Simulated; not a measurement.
# LuHf2O2: a trial structure relaxed, part 2 of 3

Aim: relax a trial structure of LuHf2O2 and see where it ends.

DFT PBE, scalar-relativistic, plane waves, PAW. The steps go on from the part before.

## 3. Coarse relaxation

File input.yaml:

```yaml
crystal:
  lattice:
    - [4.98140009, 0.0, 0.0]
    - [0.0, 4.98140009, 0.0]
    - [0.0, 0.0, 3.9507535]
  atoms:
    - { symbol: Lu, position: [0.5, 0.5, 0.0] }
    - { symbol: Hf, position: [0.5, 0.0, 0.0] }
    - { symbol: Hf, position: [0.0, 0.5, 0.0] }
    - { symbol: O, position: [0.0, 0.0, 0.5] }
    - { symbol: O, position: [0.5, 0.5, 0.5] }
basis:
  ecutwfc: 420
kpoints:
  mp_grid: { grid: [4, 4, 4] }
hamiltonian:
  xc: pbe
scf:
  occupations: { method: gaussian, width: 0.1 }
  lower_state_search: "off"
output:
  forces: true
  stress: true
  eigenvalues: true
relax:
  adjacent_minimum: "off"
  f_tol: 0.04
  max_steps: 70
  cell: { stress_tol: 0.4 }
```

Command:

```sh
$ dft run input.yaml --threads 1 --pin off --max-ram 2560MiB --backend cpu --events-out ev --progress --plain --runs-dir out
```

What it wrote:

```text
Warning: RAYON_NUM_THREADS=1 ignored (pool sized by the plan → 1); use --threads N
Engine: dft, x86_64-unknown-linux-gnu
Pseudopotentials: kind: paw
Pseudopotential: Lu, paw, valence charge 25, recommended cutoff 420 eV (normal), Lu.paw
Pseudopotential: Hf, paw, valence charge 26, recommended cutoff 420 eV (normal), Hf.paw
Pseudopotential: O, paw, valence charge 6, recommended cutoff 420 eV (normal), O.paw
Functional definition: PBE
  parameter kappa = 0.804
  parameter beta = 0.06672455060314922
  exchange = pbe_x(kappa = kappa, mu = beta*pi^2/3)
  correlation = pbe_c(beta = beta)
Crystal: 5 atoms, lattice volume = 98.035 Å³
Basis set: ecut = 420 eV, 1929 PW (Γ), exchange–correlation on 72×72×54 points (8 copies of the dense FFT grid, shifted against one another)
Bands: 54, of which v1, the nominal top of the filled ones, is band 45 counted from 1 (44 counted from 0)
Symmetry: 16 space group operations
Space group: P4/mmm (ITA 123), of the structure as read, at distance tolerance 4.6e-5 Å
k-points: 18 of 64
Non-local potential: Lu, projectors of the file, l = 0: 3, l = 1: 2, l = 2: 2, l = 3: 3
Non-local potential: Hf, projectors of the file, l = 0: 3, l = 1: 2, l = 2: 2, l = 3: 3
Non-local potential: O, projectors of the file, l = 0: 2, l = 1: 2, l = 2: 1
PAW form: soft (Blöchl's): semilocal exchange-correlation on the pseudo side does not see the compensation charge
PAW one-centre angular grid: Lu, 590 points (default); XC on 64 Gauss nodes
PAW one-centre angular grid: Hf, 590 points (default); XC on 64 Gauss nodes
PAW one-centre angular grid: O, 110 points (default); XC on 64 Gauss nodes
Initial density: superposition of atomic densities (neutral atoms: chi_scale 0, normalization atom), corrected by the library's trained network
Initial wavefunctions: pseudopotential atomic-orbital guess
Functional: x = pbe(κ = 0.804, μ = 0.2195149727645171), c = pbe(β = 0.06672455060314922)
SCF iter   1: F=—  HF=-47300.466755 eV  |F-HF|=—  |Δ(HF+E_count)|=         —  Δρ=1.37e-2  dr2=1.99e-1  ethr=1.77e-3  ⟨swp⟩=5.6  Hψ=4329  notcnv=0
preconditioner: auto → Kerker (q_TF=auto, 2.685 Å⁻¹)  [metal: Δε(μ)=0.030 eV  Ē_g=14.792 eV  σ=0.100 eV  W_gap=0.17  n_scr=30 (ndim 8)  ℏωp=34.2 eV  f_vac=0.006  D(μ)=8.67/eV (n_scr^D=104)]
SCF iter   2: F=—  HF=-47300.435606 eV  |F-HF|=—  |Δ(HF+E_count)|=   3.11e-2  Δρ=7.65e-3  dr2=8.05e-2  ethr=2.24e-4  ⟨swp⟩=2.6  Hψ=1910  notcnv=0  defer=10
SCF iter   3: F=—  HF=-47300.425809 eV  |F-HF|=—  |Δ(HF+E_count)|=   9.80e-3  Δρ=3.86e-3  dr2=1.81e-2  ethr=9.04e-5  ⟨swp⟩=2.8  Hψ=1444  notcnv=0  defer=10
SCF iter   4: F=—  HF=-47300.420496 eV  |F-HF|=—  |Δ(HF+E_count)|=   5.31e-3  Δρ=1.28e-3  dr2=1.88e-3  ethr=2.03e-5  ⟨swp⟩=2.2  Hψ=1948  notcnv=0  defer=42
SCF iter   5: F=—  HF=-47300.420645 eV  |F-HF|=—  |Δ(HF+E_count)|=   1.49e-4  Δρ=4.86e-4  dr2=2.78e-4  ethr=2.12e-6  ⟨swp⟩=2.4  Hψ=1751  notcnv=0  defer=42
SCF iter   6: F=—  HF=-47300.420498 eV  |F-HF|=—  |Δ(HF+E_count)|=   1.47e-4  Δρ=2.62e-4  dr2=1.08e-4  ethr=3.12e-7  ⟨swp⟩=2.9  Hψ=1915  notcnv=0  defer=42
SCF iter   7: F=—  HF=-47300.420486 eV  |F-HF|=—  |Δ(HF+E_count)|=   1.24e-5  Δρ=1.30e-4  dr2=2.30e-5  ethr=1.21e-7  ⟨swp⟩=2.0  Hψ=1582  notcnv=0  defer=42
SCF iter   8: F=—  HF=-47300.420151 eV  |F-HF|=—  |Δ(HF+E_count)|=   3.35e-4  Δρ=4.64e-5  dr2=3.20e-6  ethr=2.59e-8  ⟨swp⟩=2.4  Hψ=1730  notcnv=0  defer=42
SCF iter   9: F=—  HF=-47300.420152 eV  |F-HF|=—  |Δ(HF+E_count)|=   3.53e-7  Δρ=1.39e-5  dr2=2.96e-7  ethr=3.60e-9  ⟨swp⟩=2.2  Hψ=1725  notcnv=0  defer=42
SCF iter  10: F=-47300.420152 eV  HF=-47300.420152 eV  |F-HF|=3.08e-8  |Δ(HF+E_count)|=   3.81e-8  Δρ=4.32e-6  dr2=2.83e-8  ethr=1.12e-10  ⟨swp⟩=12.1  Hψ=5876  notcnv=0
SCF 1 converged in 10 iterations: F = -47300.420152 eV  dr2 = 2.83e-8
relax step   1: F+E_penalty+E_count = -47300.42015165 eV  Δ(F+E_penalty+E_count) = +0.000e0 eV  max|allowed force component| = 5.655e-28 eV/Å  Δτ_max = 0.0000 Å  P = +10.860 GPa  Ω = 98.035 Å³  (10 SCF iters, dr2 threshold 1.00e-7 eV, accepted)
Crystal: 5 atoms, lattice volume = 108.611 Å³
Basis set: ecut = 420 eV, 2117 PW (Γ), exchange–correlation on 72×72×54 points (8 copies of the dense FFT grid, shifted against one another)
Initial density: handed on by an earlier stage of this run
Initial wavefunctions: those handed on with the density
SCF iter   1: F=—  HF=-47301.485467 eV  |F-HF|=—  |Δ(HF+E_count)|=         —  Δρ=3.76e-2  dr2=2.89e0  ethr=3.10e-3  ⟨swp⟩=10.2  Hψ=4916  notcnv=0
preconditioner: auto → LDOS  [metal: Δε(μ)=0.047 eV  Ē_g=14.593 eV  σ=0.100 eV  W_gap=0.26  n_scr=30 (ndim 8)  ℏωp=32.5 eV  f_vac=0.027  D(μ)=4.48/eV (n_scr^D=38)  β→1.0]
SCF iter   2: F=—  HF=-47301.630826 eV  |F-HF|=—  |Δ(HF+E_count)|=   1.45e-1  Δρ=6.61e-2  dr2=6.30e0  ethr=3.10e-3  ⟨swp⟩=4.0  Hψ=2322  notcnv=0  defer=24  recentre
SCF iter   3: F=—  HF=-47301.061888 eV  |F-HF|=—  |Δ(HF+E_count)|=   5.69e-1  Δρ=1.34e-2  dr2=4.04e-1  ethr=3.10e-3  ⟨swp⟩=3.2  Hψ=1974  notcnv=0  defer=28
SCF iter   4: F=—  HF=-47301.000225 eV  |F-HF|=—  |Δ(HF+E_count)|=   6.17e-2  Δρ=2.64e-3  dr2=1.75e-2  ethr=4.54e-4  ⟨swp⟩=2.9  Hψ=2006  notcnv=0  defer=33
SCF iter   5: F=—  HF=-47300.998560 eV  |F-HF|=—  |Δ(HF+E_count)|=   1.66e-3  Δρ=1.78e-3  dr2=4.78e-3  ethr=1.97e-5  ⟨swp⟩=2.8  Hψ=1894  notcnv=0  defer=33
SCF iter   6: F=—  HF=-47300.999714 eV  |F-HF|=—  |Δ(HF+E_count)|=   1.15e-3  Δρ=1.88e-3  dr2=3.39e-3  ethr=5.37e-6  ⟨swp⟩=3.0  Hψ=2364  notcnv=0  defer=33
SCF iter   7: F=—  HF=-47300.998194 eV  |F-HF|=—  |Δ(HF+E_count)|=   1.52e-3  Δρ=2.66e-4  dr2=9.78e-5  ethr=3.81e-6  ⟨swp⟩=3.0  Hψ=2520  notcnv=0  defer=33
SCF iter   8: F=—  HF=-47300.997840 eV  |F-HF|=—  |Δ(HF+E_count)|=   3.55e-4  Δρ=1.00e-4  dr2=1.26e-5  ethr=1.10e-7  ⟨swp⟩=3.1  Hψ=2274  notcnv=0  defer=33
SCF iter   9: F=—  HF=-47300.997839 eV  |F-HF|=—  |Δ(HF+E_count)|=   6.52e-7  Δρ=3.71e-5  dr2=2.04e-6  ethr=1.41e-8  ⟨swp⟩=2.2  Hψ=1774  notcnv=0  defer=33
SCF iter  10: F=-47300.997839 eV  HF=-47300.997839 eV  |F-HF|=1.15e-7  |Δ(HF+E_count)|=   6.57e-8  Δρ=1.33e-5  dr2=2.05e-7  ethr=5.62e-10  ⟨swp⟩=15.5  Hψ=7054  notcnv=0
SCF 2 converged in 10 iterations: F = -47300.997839 eV  dr2 = 2.05e-7
relax step   2: F+E_penalty+E_count = -47300.99783868 eV  Δ(F+E_penalty+E_count) = -5.777e-1 eV  max|allowed force component| = 7.384e-29 eV/Å  Δτ_max = 0.0000 Å  P = +2.736 GPa  Ω = 108.611 Å³  energy of the carried Pulay correction = -1.813e-2 eV  (10 SCF iters, dr2 threshold 5.00e-7 eV, accepted)
Crystal: 5 atoms, lattice volume = 114.081 Å³
Basis set: ecut = 420 eV, 2213 PW (Γ), exchange–correlation on 72×72×54 points (8 copies of the dense FFT grid, shifted against one another)
iter 1 solved again at ethr=8.01e-4 eV; its pass at ethr=3.10e-3 eV (dr2=7.13e-1 eV) is discarded
SCF iter   1: F=—  HF=-47301.208166 eV  |F-HF|=—  |Δ(HF+E_count)|=         —  Δρ=1.88e-2  dr2=7.16e-1  ethr=8.01e-4  ⟨swp⟩=2.0  Hψ=6501  notcnv=0
preconditioner: auto → LDOS  [metal: Δε(μ)=0.068 eV  Ē_g=11.316 eV  σ=0.100 eV  W_gap=0.35  n_scr=38 (ndim 8)  ℏωp=29.3 eV  f_vac=0.023  D(μ)=5.05/eV (n_scr^D=46)  β→1.0]
SCF iter   2: F=—  HF=-47301.228494 eV  |F-HF|=—  |Δ(HF+E_count)|=   2.03e-2  Δρ=2.94e-2  dr2=1.31e0  ethr=8.01e-4  ⟨swp⟩=4.1  Hψ=2302  notcnv=0  defer=5
SCF iter   3: F=—  HF=-47301.096067 eV  |F-HF|=—  |Δ(HF+E_count)|=   1.32e-1  Δρ=3.77e-3  dr2=1.68e-2  ethr=8.01e-4  ⟨swp⟩=2.9  Hψ=1777  notcnv=0  defer=27
SCF iter   4: F=—  HF=-47301.097878 eV  |F-HF|=—  |Δ(HF+E_count)|=   1.81e-3  Δρ=3.38e-3  dr2=1.39e-2  ethr=1.89e-5  ⟨swp⟩=3.0  Hψ=2248  notcnv=0  defer=27
SCF iter   5: F=—  HF=-47301.093503 eV  |F-HF|=—  |Δ(HF+E_count)|=   4.38e-3  Δρ=1.76e-3  dr2=3.02e-3  ethr=1.56e-5  ⟨swp⟩=3.0  Hψ=2518  notcnv=0  defer=32
SCF iter   6: F=—  HF=-47301.093121 eV  |F-HF|=—  |Δ(HF+E_count)|=   3.82e-4  Δρ=5.78e-4  dr2=4.75e-4  ethr=3.39e-6  ⟨swp⟩=3.0  Hψ=2134  notcnv=0  defer=32
SCF iter   7: F=—  HF=-47301.092802 eV  |F-HF|=—  |Δ(HF+E_count)|=   3.19e-4  Δρ=1.33e-4  dr2=3.29e-5  ethr=5.34e-7  ⟨swp⟩=2.8  Hψ=1691  notcnv=0  defer=32
SCF iter   8: F=—  HF=-47301.092801 eV  |F-HF|=—  |Δ(HF+E_count)|=   7.01e-7  Δρ=3.31e-5  dr2=1.46e-6  ethr=3.70e-8  ⟨swp⟩=3.1  Hψ=2305  notcnv=0  defer=32
SCF iter   9: F=-47301.092801 eV  HF=-47301.092801 eV  |F-HF|=4.08e-7  |Δ(HF+E_count)|=   4.24e-8  Δρ=1.58e-5  dr2=4.19e-7  ethr=5.62e-10  ⟨swp⟩=14.9  Hψ=7080  notcnv=0
SCF 3 converged in 9 iterations: F = -47301.092801 eV  dr2 = 4.19e-7
relax step   3: F+E_penalty+E_count = -47301.09280060 eV  Δ(F+E_penalty+E_count) = -9.496e-2 eV  max|allowed force component| = 4.733e-29 eV/Å  Δτ_max = 0.0000 Å  P = +0.266 GPa  Ω = 114.081 Å³  energy of the carried Pulay correction = -2.692e-2 eV  (9 SCF iters, dr2 threshold 5.00e-7 eV, accepted)
[... 12 lines left out ...]
relax step   4: F+E_penalty+E_count = -47301.09396428 eV  Δ(F+E_penalty+E_count) = -1.164e-3 eV  max|allowed force component| = 7.336e-30 eV/Å  Δτ_max = 0.0000 Å  P = +0.095 GPa  Ω = 114.756 Å³  energy of the carried Pulay correction = -2.798e-2 eV  (7 SCF iters, dr2 threshold 5.00e-7 eV, accepted)
[... 13 lines left out ...]
relax step   5: F+E_penalty+E_count = -47301.16843587 eV  Δ(F+E_penalty+E_count) = -7.447e-2 eV  max|allowed force component| = 2.351e-29 eV/Å  Δτ_max = 0.0000 Å  P = +0.930 GPa  Ω = 114.756 Å³  stress off target by 1.30e0 GPa  SCF on the basis re-selected at this cell (its energy is not comparable with the rows above)  (8 SCF iters)
[... 14 lines left out ...]
relax step   6: F+E_penalty+E_count = -47301.17831972 eV  Δ(F+E_penalty+E_count) = -9.884e-3 eV  max|allowed force component| = 3.973e-28 eV/Å  Δτ_max = 0.0000 Å  P = +0.168 GPa  Ω = 117.601 Å³  energy of the carried Pulay correction = -4.714e-3 eV  (8 SCF iters, dr2 threshold 5.00e-7 eV, accepted)
iter 1 solved again at ethr=8.57e-8 eV; its pass at ethr=3.10e-3 eV (dr2=7.63e-5 eV) is discarded
SCF iter   1: F=—  HF=-47301.183587 eV  |F-HF|=—  |Δ(HF+E_count)|=         —  Δρ=1.72e-4  dr2=6.65e-6  ethr=8.57e-8  ⟨swp⟩=4.7  Hψ=7823  notcnv=0
preconditioner: auto → LDOS  [metal: Δε(μ)=0.066 eV  Ē_g=11.260 eV  σ=0.100 eV  W_gap=0.34  n_scr=38 (ndim 8)  ℏωp=28.9 eV  f_vac=0.023  D(μ)=5.52/eV (n_scr^D=46)  β→1.0]
SCF iter   2: F=—  HF=-47301.183348 eV  |F-HF|=—  |Δ(HF+E_count)|=   2.39e-4  Δρ=1.29e-4  dr2=2.13e-5  ethr=7.47e-9  ⟨swp⟩=3.0  Hψ=2424  notcnv=0
SCF iter   3: F=—  HF=-47301.183344 eV  |F-HF|=—  |Δ(HF+E_count)|=   4.26e-6  Δρ=3.47e-5  dr2=1.17e-6  ethr=7.47e-9  ⟨swp⟩=2.9  Hψ=1970  notcnv=0
SCF iter   4: F=—  HF=-47301.183344 eV  |F-HF|=—  |Δ(HF+E_count)|=   1.44e-7  Δρ=2.66e-5  dr2=6.07e-7  ethr=1.31e-9  ⟨swp⟩=3.0  Hψ=2164  notcnv=0
SCF iter   5: F=—  HF=-47301.183344 eV  |F-HF|=—  |Δ(HF+E_count)|=   3.35e-7  Δρ=8.42e-6  dr2=5.56e-8  ethr=6.82e-10  ⟨swp⟩=2.2  Hψ=1679  notcnv=0
SCF iter   6: F=—  HF=-47301.183343 eV  |F-HF|=—  |Δ(HF+E_count)|=   2.81e-8  Δρ=2.07e-6  dr2=3.43e-9  ethr=3.60e-12  ⟨swp⟩=6.8  Hψ=6545  notcnv=0
SCF iter   7: F=-47301.183343 eV  HF=-47301.183343 eV  |F-HF|=5.31e-10  |Δ(HF+E_count)|=  6.98e-10  Δρ=5.49e-7  dr2=5.15e-10  ethr=3.60e-12  ⟨swp⟩=5.9  Hψ=4194  notcnv=0
SCF 7 converged in 7 iterations: F = -47301.183343 eV  dr2 = 5.15e-10
relax step   7: F+E_penalty+E_count = -47301.18334348 eV  Δ(F+E_penalty+E_count) = -5.024e-3 eV  max|allowed force component| = 3.224e-28 eV/Å  Δτ_max = 0.0000 Å  P = +0.181 GPa  Ω = 117.601 Å³  stress off target by 2.40e-1 GPa  SCF on the basis re-selected at this cell (its energy is not comparable with the rows above)  (7 SCF iters)
basis re-selected at this cell: Δ(F+E_penalty+E_count) = -5.024e-3 eV, ΔP = +0.013 GPa vs the last step (what re-selecting the basis moved, of the pressure what is left beyond the Pulay correction that the steps carried, after the strain that the cell walked since its last selection, with what the two solves' SCF thresholds leave and, on support functions, any second-order correction that the steps lacked; it is no measure of the basis error at this ecutwfc). This SCF's stress stands 2.40e-1 GPa from its target on what of the cell is left free (relax.cell.stress_tol is 4.00e-1 GPa) and its largest allowed force component is 3.22e-28 eV/Å (relax.f_tol is 4.00e-2 eV/Å): within both
SCF converged after 7 iterations
Free energy (F): -47301.183343 eV
Harris-Foulkes:  -47301.183343 eV  (|F-HF|=5.31e-10)
Internal energy: -47301.155730 eV  (E = F + TS)
E sigma→0 (E₀):  -47301.169537 eV
Entropy (-TS):   -0.027613 eV (-5.523 meV/atom)
Fermi energy:    10.850188 eV
--- Per-component energies (eV) ---
  E_band       = -485.913558
  E_kinetic    = 1614.371967
  E_local      = -22046.983030  (includes V_loc(G=0)·N_el)
  E_nonlocal   = -1821.748967
  E_hartree    = 9806.114349
  E_xc         = -962.475701
  E_vxc        = -973.970409  (∫ρ·V_xc dr)
  E_paw        = -21541.178176  (= ΣΔE_a)
  E_vpaw       = 3130.185060  (= ΣTr[D̂ρ^β])
  E_aug_tail   = 0.004657  (compensation charges beyond the density's cutoff)
  E_ewald      = -12349.260829
  E_smearing   = -0.027613  (= −TS)
  E_closure    = 0.000000  (closes the sum)
  Σ components = -47301.183343   (vs F -47301.183343, Δ=0.00e0)
--- Forces (eV/Å), atoms counted from 1 ---
  atom   1  Lu    -0.00000000     0.00000000     0.00000000
  atom   2  Hf     0.00000000     0.00000000     0.00000000
  atom   3  Hf    -0.00000000    -0.00000000    -0.00000000
  atom   4  O      0.00000000    -0.00000000     0.00000000
  atom   5  O      0.00000000     0.00000000     0.00000000
  max |Σ_I F_I| component: 9.74e-29 eV/Å
--- Stress (GPa, compression-positive) ---
        0.240489      -0.000000       0.000000
       -0.000000       0.240489       0.000000
        0.000000       0.000000       0.063256
  P = ⅓ Tr σ = 0.1814 GPa (1.814 kbar)
--- Band table (eV; the first three rows and the last of 18) ---
  k-point 0: bands = ["-52.7883", "-52.7854", "-43.8747", "-21.4714", "-21.4623", "-21.3880", "-21.3880", "-21.3188", "-21.3188", "-14.8288", "-14.7684", "-14.7684", "-7.5386", "-5.2167", "-2.8143", "-2.8143", "-2.8129", "-2.8106", "-2.7794", "-2.7794", "-2.7717", "-2.7669", "-2.7637", "-2.7629", "-2.6900", "-2.6900", "-2.6825", "-2.6825", "6.5908", "6.5923", "6.5923", "6.6292", "6.9873", "6.9873", "7.1046", "7.1325", "8.0165", "8.0165", "8.7416", "8.9881", "9.0951", "9.0951", "9.4374", "9.8051", "9.8627", "10.1763", "10.6950", "10.8615", "10.8615", "12.6947", "12.6947", "13.4421", "13.6348", "14.5815"]
  k-point 1: bands = ["-52.7879", "-52.7850", "-43.8731", "-21.4892", "-21.4792", "-21.3864", "-21.3864", "-21.3173", "-21.3173", "-15.1548", "-14.7608", "-14.7608", "-6.5588", "-5.1906", "-2.8138", "-2.8129", "-2.8129", "-2.8122", "-2.7779", "-2.7779", "-2.7722", "-2.7671", "-2.7650", "-2.7644", "-2.6899", "-2.6899", "-2.6824", "-2.6824", "6.2135", "6.4511", "6.4511", "6.8497", "6.9880", "6.9880", "7.0998", "7.1292", "7.4513", "7.4513", "8.0974", "8.8583", "8.9019", "8.9778", "8.9778", "9.2984", "10.4744", "10.9927", "11.5409", "11.5516", "11.5516", "12.6467", "12.6467", "13.4662", "13.6819", "14.4553"]
  k-point 2: bands = ["-52.7876", "-52.7847", "-43.8716", "-21.5069", "-21.4960", "-21.3847", "-21.3847", "-21.3158", "-21.3158", "-15.4369", "-14.7531", "-14.7531", "-5.4729", "-5.1621", "-2.8147", "-2.8138", "-2.8115", "-2.8115", "-2.7763", "-2.7763", "-2.7727", "-2.7674", "-2.7662", "-2.7657", "-2.6898", "-2.6898", "-2.6823", "-2.6823", "5.1848", "6.2128", "6.2128", "6.9091", "6.9884", "6.9884", "7.0960", "7.1261", "7.1903", "7.1903", "7.2670", "8.7243", "8.8727", "8.8727", "8.9820", "9.4604", "11.9027", "11.9027", "11.9345", "12.0978", "12.6215", "12.6215", "13.3939", "13.4652", "13.4905", "14.0919"]
  k-point 17: bands = ["-52.7859", "-52.7859", "-43.8747", "-21.5003", "-21.5003", "-21.3891", "-21.3396", "-21.2734", "-21.2398", "-15.4448", "-14.9330", "-14.9330", "-5.4684", "-5.1702", "-2.8150", "-2.8150", "-2.8129", "-2.8102", "-2.7815", "-2.7769", "-2.7713", "-2.7713", "-2.7671", "-2.7671", "-2.6965", "-2.6940", "-2.6938", "-2.6800", "5.2682", "6.4453", "6.4453", "6.9280", "6.9280", "7.0608", "7.1191", "7.1627", "7.1627", "7.2183", "8.4863", "9.1560", "9.1560", "9.7667", "9.7667", "10.5526", "10.9560", "11.5483", "11.8420", "12.2754", "12.3081", "12.3081", "12.4952", "13.3395", "13.3395", "13.7069"]
--- Relaxed structure (5 steps of the walk, 5 accepted, 2 SCFs on fresh bases) ---
  F+E_penalty+E_count = -47301.18334348 eV   max|allowed force component| = 3.224e-28 eV/Å   (the final SCF, on the basis selected at the relaxed cell)
  cell:  # Å, volume = 117.6011 Å³
    - [5.462982534436283, -2.9129007335086298e-33, 0.0]
    - [-3.329029409724148e-33, 5.462982534436283, 0.0]
    - [0.0, 0.0, 3.940505051806951]
  atoms:
    - { symbol: Lu, position: [0.5, 0.5, 0.0] }
    - { symbol: Hf, position: [0.5, -9.302295874643331e-35, 0.0] }
    - { symbol: Hf, position: [5.894348701451428e-34, 0.5, 0.0] }
    - { symbol: O, position: [-3.013611230629192e-35, -9.241885839638389e-35, 0.5000000000000001] }
    - { symbol: O, position: [0.5, 0.5, 0.5000000000000001] }
```

Run time: 74 s. Hardware: 1 thread of Intel Xeon Platinum 8259CL at 2.50GHz (Skylake/Cascade Lake), shared host; peak memory 0.52 GiB.

Step by step:

```csv
step,E - E(step 1) (eV/cell),largest force component (eV/Å),pressure (GPa),volume (Å³)
1,0.0000,0.0000,10.86,98.04
2,-0.5777,0.0000,2.74,108.61
3,-0.6726,0.0000,0.27,114.08
4,-0.6738,0.0000,0.09,114.76
5,-0.7483,0.0000,0.93,114.76
6,-0.7582,0.0000,0.17,117.60
7,-0.7632,0.0000,0.18,117.60
```

Step 1 is the start. Steps 5, 7 each repeat the geometry before them on a plane-wave basis chosen anew, so the energy can jump there without any move.

|  | before | after | change |
| --- | --- | --- | --- |
| a (Å) | 4.981 | 5.463 | +9.7 % |
| b (Å) | 4.981 | 5.463 | +9.7 % |
| c (Å) | 3.951 | 3.941 | -0.3 % |
| volume (Å³/atom) | 19.61 | 23.52 | +20.0 % |
| shortest distance (Å) | 1.975 | 1.970 | -0.3 % |
| space group (0.01 Å) | P4/mmm | P4/mmm | same |

Forces and stress were held to the start's 16 operations: a distortion of lower symmetry was not tested.

(Continued in part 3 of 3.)
